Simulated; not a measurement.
# BaGaGeH: the cost of one run

Method: DFT r²SCAN, frozen-core PAW, scalar-relativistic unless said.

## Step 1: The system as given

The structure is trigonal, space group P3m1 (No. 156). Conventional cell: a = 4.334 Å, b = 4.334 Å, c = 5.189 Å, α = 90.00°, β = 90.00°, γ = 120.00°. Around Ba (site symmetry 3m) lie 3 H at 2.59 Å. Around Ga (site symmetry 3m) lie 1 H at 1.71 Å. Ge (site symmetry 3m) has 3 Ga at 2.56 Å as nearest neighbours. Around H (site symmetry 3m) lie 1 Ga at 1.71 Å.

Structure file:

```cif
data_structure
_symmetry_space_group_name_H-M 'P3m1'
_symmetry_Int_Tables_number 156
_cell_length_a 4.3344
_cell_length_b 4.3344
_cell_length_c 5.1895
_cell_angle_alpha 90.000
_cell_angle_beta 90.000
_cell_angle_gamma 120.000
_cell_volume 84.43
loop_
_atom_site_label
_atom_site_type_symbol
_atom_site_symmetry_multiplicity
_atom_site_Wyckoff_symbol
_atom_site_fract_x
_atom_site_fract_y
_atom_site_fract_z
_atom_site_occupancy
Ba1 Ba 1 a 0.00000 0.00000 0.00000 1
Ga1 Ga 1 c 0.66667 0.33333 0.54320 1
Ge1 Ge 1 b 0.33333 0.66667 0.44370 1
H1 H 1 c 0.66667 0.33333 0.87300 1
```

Cartesian axes are those of the input's lattice vectors. The structure goes back to a database entry.

## Step 2: Cell and atoms relaxed, PAW

File input.yaml:

```yaml
crystal:
  lattice:
    - [4.33440000002, 0.0, 0.0]
    - [-2.16720000001, 3.75370051018, 0.0]
    - [0.0, 0.0, 5.1895]
  atoms:
    - { symbol: Ba, position: [0.0, 0.0, 0.0] }
    - { symbol: Ga, position: [0.666666666667, 0.333333333333, 0.5432] }
    - { symbol: Ge, position: [0.333333333333, 0.666666666667, 0.4437] }
    - { symbol: H, position: [0.666666666667, 0.333333333333, 0.873] }
kpoints:
  mp_grid: { grid: [10, 10, 6] }
scf:
  occupations: { method: fermi_dirac, width: 0.1 }
hamiltonian:
  xc: r2scan
  pseudopotentials: { kind: paw }
relax:
  f_tol: 0.002
  max_steps: 80
  cell: {}
output:
  forces: true
  stress: true
  write_density: true
  write_potential: true
  elf: true
  volumetric_format: npy
```

The run is started by

```console
$ dft run input.yaml --threads 1 --pin off --max-ram 3072MiB --backend cpu --events-out ev --progress --plain --runs-dir out
```

Q: Estimate wall time and peak memory on 1 thread of Intel Xeon 6975P-C (Granite Rapids), shared host.

About 2.1 min, with a peak of 0.7 GiB.
